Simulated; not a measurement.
# AlClH2Se: the cost of one run

Computed with the Python package of the program. Level of theory: Hartree-Fock/def2-SVP.

## Step 1: The system

Bond lengths: Cl1–Al2 2.155 Å, Al2–Se3 2.385 Å, Al2–H4 1.601 Å, Se3–H5 1.559 Å. Angles: Cl1–Al2–Se3 120.1°, Cl1–Al2–H4 121.7°, Se3–Al2–H4 118.1°, Al2–Se3–H5 90.9°.

No structure file is read: the coordinates are typed or built in the script.

## Step 2: The script

File scan.py:

```python
# -*- coding: utf-8 -*-
"""Potential curve of AlClH2Se along one bond."""

import dft as az
import numpy as np

mol = (
    az.Crystal.molecule()
    .atom("Cl", (-2.2586, -0.1623, -0.9439))
    .atom("Al", (-0.472, -0.4341, 0.2298))
    .atom("Se", (1.0342, 1.3867, 0.5547))
    .atom("H", (-0.0795, -1.858, 0.848))
    .atom("H", (1.8258, 0.9941, -0.7299))
)

symbols = [site.symbol for site in mol.cartesian_sites]
start = np.array([site.position_ang for site in mol.cartesian_sites])
axis = (start[0] - start[1]) / np.linalg.norm(start[0] - start[1])
moving = [0]
lengths, energies = [1.83, 1.98, 2.15, 2.37, 2.69, 3.23, 3.88, 4.74], []
for length in lengths:
    xyz = start.copy()
    xyz[moving] += (length - np.linalg.norm(start[0] - start[1])) * axis
    point = az.Crystal.molecule()
    for symbol, place in zip(symbols, xyz):
        point = point.atom(symbol, place.tolist())
    calc = point.calculation()
    calc = calc.basis(gaussian="def2-SVP")
    calc = calc.functional("hf").accuracy("medium")
    summary = calc.run(threads=1).report
    energies.append(summary["free_energy_ev"])
    print(f"r = {length:6.3f} A  E = {energies[-1]:.5f} eV  <S^2> = {abs(summary['mean_field']['state']['spin_squared']):.3f}")

print("energy above the lowest point (eV):", [round(e - min(energies), 3) for e in energies])
```

## Step 3: Running it

Launch:

```console
python scan.py
```

What time and memory should one allow on 1 thread of Arm Neoverse V1, shared host?

About 8 s, with a peak of 0.2 GiB.
